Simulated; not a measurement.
# HfO2 (cubic fluorite): molecular dynamics

Aim: for HfO2 (cubic fluorite), 5 runs in a chain (molecular dynamics).

Computed with an electronic-structure code (DFT PBE, scalar-relativistic, plane waves, PAW, unless a step's input says otherwise).

## 1. The structure to begin with

Symmetry: Fm-3m, No. 225, cubic system. Conventional cell: a = 5.200 Å, b = 5.200 Å, c = 5.200 Å, α = 90.00°, β = 90.00°, γ = 90.00°. Around Hf (site symmetry m-3m) lie 8 O at 2.25 Å. Around O (site symmetry -43m) lie 4 Hf at 2.25 Å.

As a file:

```
CELL_PARAMETERS angstrom
0.00000 5.20000 5.20000
5.20000 0.00000 5.20000
5.20000 5.20000 0.00000
ATOMIC_POSITIONS crystal
Hf 0.00000 0.00000 0.00000
Hf 0.00000 0.00000 0.50000
Hf 0.00000 0.50000 0.00000
Hf 0.00000 0.50000 0.50000
Hf 0.50000 0.00000 0.00000
Hf 0.50000 0.00000 0.50000
Hf 0.50000 0.50000 0.00000
Hf 0.50000 0.50000 0.50000
O 0.12500 0.12500 0.12500
O 0.12500 0.12500 0.62500
O 0.12500 0.62500 0.12500
O 0.12500 0.62500 0.62500
O 0.62500 0.12500 0.12500
O 0.62500 0.12500 0.62500
O 0.62500 0.62500 0.12500
O 0.62500 0.62500 0.62500
O 0.37500 0.37500 0.37500
O 0.37500 0.37500 0.87500
O 0.37500 0.87500 0.37500
O 0.37500 0.87500 0.87500
O 0.87500 0.37500 0.37500
O 0.87500 0.37500 0.87500
O 0.87500 0.87500 0.37500
O 0.87500 0.87500 0.87500
```

## 2. Molecular dynamics: HfO2 (cubic fluorite), no spin

input.yaml

```yaml
crystal:
  lattice:
    - [0.0, 5.2, 5.2]
    - [5.2, 0.0, 5.2]
    - [5.2, 5.2, 0.0]
  atoms:
    - { symbol: Hf, position: [0.0, 0.0, 0.0] }
    - { symbol: Hf, position: [0.0, 0.0, 0.5] }
    - { symbol: Hf, position: [0.0, 0.5, 0.0] }
    - { symbol: Hf, position: [0.0, 0.5, 0.5] }
    - { symbol: Hf, position: [0.5, 0.0, 0.0] }
    - { symbol: Hf, position: [0.5, 0.0, 0.5] }
    - { symbol: Hf, position: [0.5, 0.5, 0.0] }
    - { symbol: Hf, position: [0.5, 0.5, 0.5] }
    - { symbol: O, position: [0.125, 0.125, 0.125] }
    - { symbol: O, position: [0.125, 0.125, 0.625] }
    - { symbol: O, position: [0.125, 0.625, 0.125] }
    - { symbol: O, position: [0.125, 0.625, 0.625] }
    - { symbol: O, position: [0.625, 0.125, 0.125] }
    - { symbol: O, position: [0.625, 0.125, 0.625] }
    - { symbol: O, position: [0.625, 0.625, 0.125] }
    - { symbol: O, position: [0.625, 0.625, 0.625] }
    - { symbol: O, position: [0.375, 0.375, 0.375] }
    - { symbol: O, position: [0.375, 0.375, 0.875] }
    - { symbol: O, position: [0.375, 0.875, 0.375] }
    - { symbol: O, position: [0.375, 0.875, 0.875] }
    - { symbol: O, position: [0.875, 0.375, 0.375] }
    - { symbol: O, position: [0.875, 0.375, 0.875] }
    - { symbol: O, position: [0.875, 0.875, 0.375] }
    - { symbol: O, position: [0.875, 0.875, 0.875] }
scf:
  occupations: { method: gaussian, width: 0.05 }
output:
  forces: true
  stress: true
hamiltonian:
  xc: pbe
basis:
  ecutwfc: 440
kpoints:
  mp_grid: { grid: [2, 2, 2] }
md:
  timestep: 2.0
  n_steps: 300
  ensemble: npt_langevin
  temperature: 2800
  pressure: 0.0
  fix_cell: [shape]
  initial_velocities: maxwell_boltzmann
  seed: 1
```

Command:

```console
dft run input.yaml --threads 8 --pin off --max-ram 10240MiB --backend cpu --events-out ev --progress --plain --runs-dir out
```

Output, shortened:

```text
Warning: md: disabling space-group detection — thermal motion breaks the input geometry's symmetry, so no spatial operation reduces the k-mesh or symmetrises the density; time reversal is kept, so that k and −k are solved as one point where they differ and the mesh holds both, and exact [...]
Warning: RAYON_NUM_THREADS=8 ignored (pool sized by the plan → 8); use --threads N
[...]
Pseudopotentials: kind: paw
Pseudopotential: Hf, paw, valence charge 26, recommended cutoff 420 eV (normal), Hf.paw
Pseudopotential: O, paw, valence charge 6, recommended cutoff 420 eV (normal), O.paw
Functional definition: PBE
[...]
Crystal: 24 atoms, lattice volume = 281.216 Å³
Basis set: ecut = 440 eV (smoothed over ±3.0 %; plane waves to 457.8 eV, density to 1831.1 eV), 6231 PW (Γ), exchange–correlation on 108×108×108 points (8 copies of the dense FFT grid, shifted against one another)
[...]
md step    27: t =    54.00 fs  T =  1849.6 K  F+E_penalty+E_count = -134886.65836848 eV  E_kin = 5.738033 eV  conserved = -134883.66987452 eV  P_inst = 7.6544 GPa  V = 274.3539 Å³  selection 1  (7 SCF iters)
[...]
md step    41: t =    82.00 fs  T =  1976.3 K  F+E_penalty+E_count = -134885.48756704 eV  E_kin = 6.130976 eV  conserved = -134883.69218354 eV  P_inst = 15.0283 GPa  V = 272.4747 Å³  selection 1  (7 SCF iters)
[...]
md step    55: t =   110.00 fs  T =  2019.6 K  F+E_penalty+E_count = -134884.83026736 eV  E_kin = 6.265203 eV  conserved = -134883.68003234 eV  P_inst = 6.1431 GPa  V = 280.4174 Å³  selection 1  (8 SCF iters)
md step    57: t =   114.00 fs  T =  2112.3 K  F+E_penalty+E_count = -134885.00679699 eV  E_kin = 6.552731 eV  conserved = -134883.68228677 eV  P_inst = 5.1709 GPa  V = 282.1701 Å³  selection 1  (8 SCF iters)
md step    59: t =   118.00 fs  T =  2175.1 K  F+E_penalty+E_count = -134884.94075603 eV  E_kin = 6.747729 eV  conserved = -134883.67870786 eV  P_inst = 4.6315 GPa  V = 283.8715 Å³  selection 1  (7 SCF iters)
```

## 3. The output, continued

The log, continued, shortened:

```text
md step    61: t =   122.00 fs  T =  2139.8 K  F+E_penalty+E_count = -134884.84161934 eV  E_kin = 6.638045 eV  conserved = -134883.68177410 eV  P_inst = 3.8114 GPa  V = 285.5995 Å³  selection 1  (7 SCF iters)
[...]
md step    95: t =   190.00 fs  T =  1834.4 K  F+E_penalty+E_count = -134883.80705591 eV  E_kin = 5.690888 eV  conserved = -134883.68100599 eV  P_inst = -1.6783 GPa  V = 302.3296 Å³  selection 1  (8 SCF iters)
[...]
md step   197: t =   394.00 fs  T =  2384.9 K  F+E_penalty+E_count = -134884.33461305 eV  E_kin = 7.398585 eV  conserved = -134883.67193127 eV  P_inst = -3.7910 GPa  V = 296.5766 Å³  selection 1  (8 SCF iters)
md step   199: t =   398.00 fs  T =  2045.8 K  F+E_penalty+E_count = -134884.43648120 eV  E_kin = 6.346417 eV  conserved = -134883.66625960 eV  P_inst = -4.4471 GPa  V = 296.7868 Å³  selection 1  (8 SCF iters)
```

## 4. The output, continued

Output, continued, shortened:

```text
md step   201: t =   402.00 fs  T =  2305.8 K  F+E_penalty+E_count = -134885.06136887 eV  E_kin = 7.153161 eV  conserved = -134883.67788800 eV  P_inst = -5.1436 GPa  V = 297.2013 Å³  selection 1  (7 SCF iters)
[...]
md step   225: t =   450.00 fs  T =  2891.9 K  F+E_penalty+E_count = -134884.89696763 eV  E_kin = 8.971314 eV  conserved = -134883.70237320 eV  P_inst = -2.1042 GPa  V = 296.7682 Å³  selection 1  (8 SCF iters)
[...]
  final state: T = 2329.3 K   F+E_penalty+E_count = -134883.04059443 eV   E_kin = 7.226189 eV
  conserved energy: peak-to-peak 5.681e-2 eV (2.367e-3 eV/atom) over 600.0 fs
  cell: V = 306.1920 Å³ at the end; means of 301 rows, the approach among them: V = 292.9131 Å³, P_inst = 1.1458 GPa
  mean static stress (GPa): xx -3.3314  yy -2.6960  zz 1.3116  yz -1.1245  xz 0.6219  xy -0.5120
  the result is of one more SCF, on plane waves selected at the last cell: its energy does not rank with the rows'
```

It took 39 min on 8 threads of Arm Neoverse N1, shared host; peak memory 2.5 GiB.

## 5. Frames and traces

One step in 12; energies are changes from step 0; msd is the mean square displacement from the start, the centre of mass held:

```
time (fs)  T (K)  potential energy change (meV/atom)  conserved energy change (meV/atom)  volume (Å³/atom)  pressure (GPa)  msd O (Å²)  msd Hf (Å²)
      0.0   2683                                 0.0                                0.00             11.72            -9.8       0.000        0.000
     24.0   1706                               194.4                                0.33             11.62             2.0       0.071        0.023
     48.0   1820                               177.4                                0.52             11.47             6.0       0.105        0.059
     72.0   1901                               221.8                                0.20             11.34            16.3       0.190        0.097
     96.0   1588                               276.0                                0.58             11.48             9.9       0.201        0.125
    120.0   2099                               239.7                               -0.01             11.86             4.2       0.122        0.121
    144.0   2148                               197.4                                0.16             12.26            -3.7       0.128        0.098
    168.0   2458                               165.0                                0.24             12.49            -2.4       0.211        0.076
    192.0   1832                               300.6                                0.17             12.60            -0.8       0.310        0.072
    216.0   2337                               219.5                                0.05             12.57            -5.5       0.199        0.071
    240.0   2564                               264.1                               -0.25             12.54            -3.5       0.243        0.072
    264.0   3219                               307.3                               -0.32             12.31             2.1       0.304        0.104
    288.0   2504                               350.0                               -0.55             12.17             5.8       0.298        0.135
    312.0   2623                               344.7                               -0.23             12.11             1.6       0.361        0.135
    336.0   2966                               307.9                               -0.21             12.14             9.1       0.431        0.159
    360.0   2675                               270.3                               -0.08             12.25             3.3       0.528        0.143
    384.0   2359                               273.9                               -0.09             12.35            -2.8       0.571        0.096
    408.0   2517                               195.5                               -0.58             12.39            -5.7       0.559        0.080
    432.0   2822                               187.6                               -1.11             12.37            -4.5       0.550        0.087
    456.0   2687                               266.4                               -0.26             12.34            -0.4       0.487        0.108
    480.0   2463                               302.5                               -0.19             12.33             0.2       0.390        0.134
    504.0   2282                               318.0                               -0.44             12.40             0.4       0.388        0.121
    528.0   2907                               269.0                               -0.34             12.45             1.2       0.413        0.095
    552.0   2697                               297.4                               -0.17             12.50             2.7       0.387        0.099
    576.0   2786                               305.8                                0.07             12.56             1.9       0.346        0.119
    600.0   2329                               316.8                               -0.15             12.76            -4.9       0.340        0.128
```

time (fs), T (K) and a bar:
```
      0.0       2683 ###################
     26.0       1854 #
     52.0       1818 
     78.0       1949 ###
    104.0       1921 ##
    130.0       2000 ####
    156.0       2086 ######
    182.0       1915 ##
    208.0       2527 ###############
    234.0       2631 #################
    260.0       2952 ########################
    286.0       2645 ##################
    314.0       2540 ################
    340.0       3079 ###########################
    366.0       2399 ############
    392.0       2497 ###############
    418.0       2208 ########
    444.0       2412 #############
    470.0       2475 ##############
    496.0       1896 ##
    522.0       3213 ##############################
    548.0       2637 ##################
    574.0       2839 ######################
    600.0       2329 ###########
```

Pair distribution over the second half of the run:

```csv
r (Å),g O–O,g Hf–O,g Hf–Hf
0.68,0.00,0.00,0.00
0.84,0.00,0.00,0.00
1.00,0.00,0.00,0.00
1.16,0.00,0.00,0.00
1.32,0.00,0.00,0.00
1.48,0.00,0.00,0.00
1.64,0.00,0.01,0.00
1.80,0.00,0.56,0.00
1.96,0.01,2.80,0.00
2.12,0.08,4.07,0.00
2.28,0.33,2.69,0.00
2.44,1.19,1.61,0.00
2.60,2.20,0.89,0.00
2.76,2.38,0.43,0.00
2.92,1.93,0.29,0.02
```

First peaks of g(r) (not always the tallest), and, where a minimum follows, the mean number of second-named atoms round a first-named one up to the next minimum:

| pair | peak (Å) | height | minimum (Å) | neighbours |
| --- | --- | --- | --- | --- |
| Hf–O | 2.12 | 4.1 | - | - |

## 6. Frames from the trajectory

Extended XYZ, with forces in eV/Å:

```xyz
24
Lattice="0.000 5.289 5.289 5.289 0.000 5.289 5.289 5.289 0.000" Properties=species:S:1:pos:R:3:forces:R:3 pbc="T T T" time_fs=150.0 T=2340 dE=4.1537
Hf    0.253    0.203   -0.173   -0.925   -2.128   -0.327
Hf    2.903    2.449    0.151   -1.821   -3.926   -4.906
Hf    2.453   -0.308    2.638    0.411   -0.445   -0.083
Hf    4.981    2.654    2.680    2.231   -1.194    0.135
Hf   -0.230    2.477    2.663    1.120   -0.612    1.668
Hf    2.670    5.183    2.688   -0.401    0.080    0.529
Hf    2.439    2.513    5.218   -1.853   -0.373   -0.391
Hf    5.230    4.892    5.623    0.230    2.672   -2.151
O     1.187    1.504    0.957   -0.370    0.955    0.100
O     3.780    3.507    1.360    1.464    2.839    1.501
O     3.874    1.065    3.977    2.259    1.168    1.867
O     6.456    3.872    3.905   -2.106   -0.642    1.585
O     1.024    3.722    4.146   -0.002    0.156    0.302
O     4.184    6.452    4.197    0.331    0.352    0.403
O     3.804    3.768    6.449    0.207   -2.372   -0.218
O     6.409    6.669    6.313    0.304   -0.346   -0.453
O     3.734    3.850    3.830    0.444   -0.689    0.473
O     6.813    6.577    3.308   -1.079    1.322    1.542
O     6.495    4.155    7.008   -0.620   -1.072   -1.080
O     9.048    6.428    6.895    1.144    0.135   -1.280
O     3.972    6.095    6.775   -1.001    2.383    0.012
O     6.446    9.213    6.558    0.079    1.330    1.097
O     6.864    6.353    9.184   -0.883    0.383   -0.880
O     8.878    8.882    9.011    0.838    0.024    0.557
24
Lattice="0.000 5.261 5.261 5.261 0.000 5.261 5.261 5.261 0.000" Properties=species:S:1:pos:R:3:forces:R:3 pbc="T T T" time_fs=300.0 T=2900 dE=7.0817
Hf   -0.201   -0.436    0.169   -1.177    2.209   -1.934
Hf    2.470    2.478   -0.522    0.907   -2.486    3.173
Hf    3.063   -0.314    2.518   -0.949    0.619    1.576
Hf    5.476    2.381    2.487   -0.527    0.205   -0.687
Hf    0.338    2.445    2.534    0.059   -2.221   -2.702
Hf    2.724    4.753    2.784    0.142    0.854   -3.089
Hf    2.924    2.186    5.148    0.316    1.028   -1.131
Hf    5.000    5.290    5.289    3.313   -2.788    0.333
O     0.575    1.589    0.653    4.626    1.722   -2.436
O     3.622    3.562    1.062    0.309   -0.194   -1.091
O     4.341    0.972    3.788   -1.880   -0.311    1.029
O     6.907    3.727    3.613   -0.419    1.165    0.116
O     1.747    3.741    4.185   -0.733    0.561    0.431
O     4.262    6.593    4.061   -1.474    0.189   -0.302
O     3.824    3.702    6.475   -0.555   -0.829   -3.337
O     6.524    6.849    6.134   -0.330   -0.246   -1.090
O     4.168    3.550    3.707    0.973    1.168    0.797
O     6.985    6.721    3.495    1.614   -2.719   -0.186
O     6.430    4.307    6.593    0.262   -1.127    0.870
O     9.427    6.079    6.932   -3.444   -0.700   -0.066
O     3.983    6.274    6.537   -1.309    1.036    1.389
O     6.287    9.423    6.579    2.775   -1.172    3.311
O     6.851    6.401    8.612    1.012    0.571    1.086
O     9.765    8.951    8.677   -3.510    3.467    3.938
24
Lattice="0.000 5.294 5.294 5.294 0.000 5.294 5.294 5.294 0.000" Properties=species:S:1:pos:R:3:forces:R:3 pbc="T T T" time_fs=450.0 T=2892 dE=5.7469
Hf    0.326   -0.390   -0.406   -1.139    0.608    2.620
Hf    2.855    2.336   -0.487    1.713   -1.961   -0.079
Hf    2.789   -0.745    2.402    1.593    2.507    1.005
Hf    5.464    2.099    2.013   -0.534    0.009    0.463
Hf    0.431    2.323    2.572   -1.698    0.224   -2.883
Hf    3.377    4.838    2.516   -0.772    1.041   -1.844
Hf    3.128    2.295    4.752   -0.543   -1.620    0.356
Hf    5.435    4.811    5.244    0.811    0.604    1.109
O     1.411    1.215    0.017   -0.528   -0.346    2.066
O     4.108    3.387    0.791   -0.248    2.076    1.871
O     4.343    0.952    3.834    0.471   -0.873    0.388
O     7.026    3.848    4.131    0.321    2.862    1.194
O     1.961    3.868    4.118    0.854   -0.437   -0.067
O     4.334    5.975    3.932   -0.295    0.983   -0.326
O     4.278    3.541    6.500   -2.147   -1.550   -2.953
O     6.607    6.764    5.762    1.264   -0.139   -2.114
O     4.557    3.461    3.420   -1.360    0.026    1.843
O     7.272    6.530    2.960    0.832    0.117    1.321
O     6.425    4.396    7.051    2.073   -1.242    0.026
O     9.988    6.058    6.676   -2.212    0.500    0.111
O     4.011    6.128    6.438    0.534   -0.933    0.479
O     6.408    9.598    6.883    0.138   -2.147   -1.727
O     7.130    7.000    8.379    1.358   -1.005   -2.378
O     9.797    8.679    9.012   -0.487    0.695   -0.481
24
Lattice="0.000 5.350 5.350 5.350 0.000 5.350 5.350 5.350 0.000" Properties=species:S:1:pos:R:3:forces:R:3 pbc="T T T" time_fs=600.0 T=2329 dE=7.6033
Hf    0.625   -0.274   -0.752   -0.278   -2.229    2.164
Hf    3.476    2.475   -0.340   -2.281    0.845   -2.334
Hf    2.812   -0.187    2.225   -1.301   -0.862    2.036
Hf    5.622    2.266    2.419   -0.003    0.544   -0.550
Hf    0.438    2.441    1.697   -0.463    2.291    5.153
Hf    3.386    4.893    2.312   -0.623   -0.563    2.076
Hf    3.010    2.322    5.124   -3.001    1.665    0.287
Hf    5.713    5.322    5.140    1.798   -0.322   -1.594
O     1.502    1.422    0.566    2.332   -1.732   -1.350
O     4.130    3.226    1.266    0.191    1.541    0.575
O     3.889    1.232    3.854    2.950   -0.844   -4.132
O     7.380    4.292    3.986    1.448   -1.132    0.166
O     2.280    4.025    4.096    0.302   -0.978   -0.156
O     4.044    6.092    4.321   -0.029    0.306   -2.212
O     4.209    3.606    6.389    0.321   -0.541   -0.792
O     6.795    6.864    6.217    0.349   -0.866   -1.071
O     4.949    3.937    3.423   -0.402    0.184    0.689
O     6.670    6.798    3.545   -0.634   -0.611   -2.052
O     7.020    4.163    6.756   -1.775   -1.411   -0.489
O     9.435    6.035    6.020    1.666    0.008    3.863
O     4.412    6.215    6.647   -0.059   -0.589    0.969
O     6.806    9.286    6.565    0.174    1.827    0.502
O     6.966    6.190    8.788   -0.840    2.914   -2.298
O    10.081    8.884    9.067    0.157    0.556    0.550
```

## 7. Molecular dynamics

It takes the final geometry of step 2.

input.yaml

```yaml
crystal:
  lattice:
    - [0.0, 5.3495994019, 5.3495994019]
    - [5.3495994019, 0.0, 5.3495994019]
    - [5.3495994019, 5.3495994019, 0.0]
  atoms:
    - { symbol: Hf, position: [-0.1543052759, 0.0138212984, 0.1030908743] }
    - { symbol: Hf, position: [-0.1253243504, 0.0617831676, 0.5880190599] }
    - { symbol: Hf, position: [-0.0723396117, 0.4882251494, 0.0374091779] }
    - { symbol: Hf, position: [-0.0876322719, 0.5397724968, 0.5111531587] }
    - { symbol: Hf, position: [0.345766539, -0.0286162068, 0.1104372636] }
    - { symbol: Hf, position: [0.3570244835, 0.0751921099, 0.5577150578] }
    - { symbol: Hf, position: [0.4145659989, 0.5432124694, 0.0195155479] }
    - { symbol: Hf, position: [0.4439157593, 0.5169530915, 0.5510069721] }
    - { symbol: O, position: [0.0454629944, 0.0604264685, 0.2203921039] }
    - { symbol: O, position: [0.033890252, 0.2027893692, 0.5692235118] }
    - { symbol: O, position: [0.1119010988, 0.6085752563, 0.1183570669] }
    - { symbol: O, position: [0.0839437205, 0.6611864867, 0.718394643] }
    - { symbol: O, position: [0.5459795468, 0.2196806987, 0.2064315193] }
    - { symbol: O, position: [0.5953255274, 0.2124488499, 0.5434730099] }
    - { symbol: O, position: [0.5408289785, 0.6535216279, 0.1332018] }
    - { symbol: O, position: [0.5874672995, 0.5747486934, 0.6955261854] }
    - { symbol: O, position: [0.2254491175, 0.4144625711, 0.5105618319] }
    - { symbol: O, position: [0.3432644931, 0.319328661, 0.9274975809] }
    - { symbol: O, position: [0.3644481864, 0.8985132781, 0.4136840154] }
    - { symbol: O, position: [0.2448251198, 0.8805241645, 0.8832064857] }
    - { symbol: O, position: [0.7897632638, 0.4527713172, 0.3720386168] }
    - { symbol: O, position: [0.8454284804, 0.381782498, 0.890398991] }
    - { symbol: O, position: [0.7488553441, 0.8938751499, 0.4082806567] }
    - { symbol: O, position: [0.7355508897, 0.9593763263, 0.9251173903] }
scf:
  occupations: { method: gaussian, width: 0.05 }
output:
  forces: true
  stress: true
hamiltonian:
  xc: pbe
basis:
  ecutwfc: 440
kpoints:
  mp_grid: { grid: [2, 2, 2] }
md:
  timestep: 2.0
  n_steps: 300
  ensemble: npt_langevin
  temperature: 2800
  pressure: 0.0
  fix_cell: [shape]
  initial_velocities: maxwell_boltzmann
  seed: 2
```

Command:

```console
dft run input.yaml --threads 8 --pin off --max-ram 10240MiB --backend cpu --events-out ev --progress --plain --runs-dir out
```

Output, shortened:

```text
Warning: md: disabling space-group detection — thermal motion breaks the input geometry's symmetry, so no spatial operation reduces the k-mesh or symmetrises the density; time reversal is kept, so that k and −k are solved as one point where they differ and the mesh holds both, and exact [...]
Warning: RAYON_NUM_THREADS=8 ignored (pool sized by the plan → 8); use --threads N
[...]
[... 3 set-up lines as earlier in the session ...]
[...]
md step    47: t =    94.00 fs  T =  2842.1 K  F+E_penalty+E_count = -134879.12884839 eV  E_kin = 8.817004 eV  conserved = -134876.11223551 eV  P_inst = -1.2109 GPa  V = 322.8183 Å³  selection 1  (8 SCF iters)
[...]
md step    61: t =   122.00 fs  T =  2594.7 K  F+E_penalty+E_count = -134881.31634044 eV  E_kin = 8.049483 eV  conserved = -134876.10649193 eV  P_inst = -10.1235 GPa  V = 328.5464 Å³  selection 1  (8 SCF iters)
md step    63: t =   126.00 fs  T =  2481.4 K  F+E_penalty+E_count = -134881.41213370 eV  E_kin = 7.697754 eV  conserved = -134876.10316196 eV  P_inst = -11.0708 GPa  V = 329.1778 Å³  selection 2  (15 SCF iters)
```

(Part 1 of 4 ends here.)
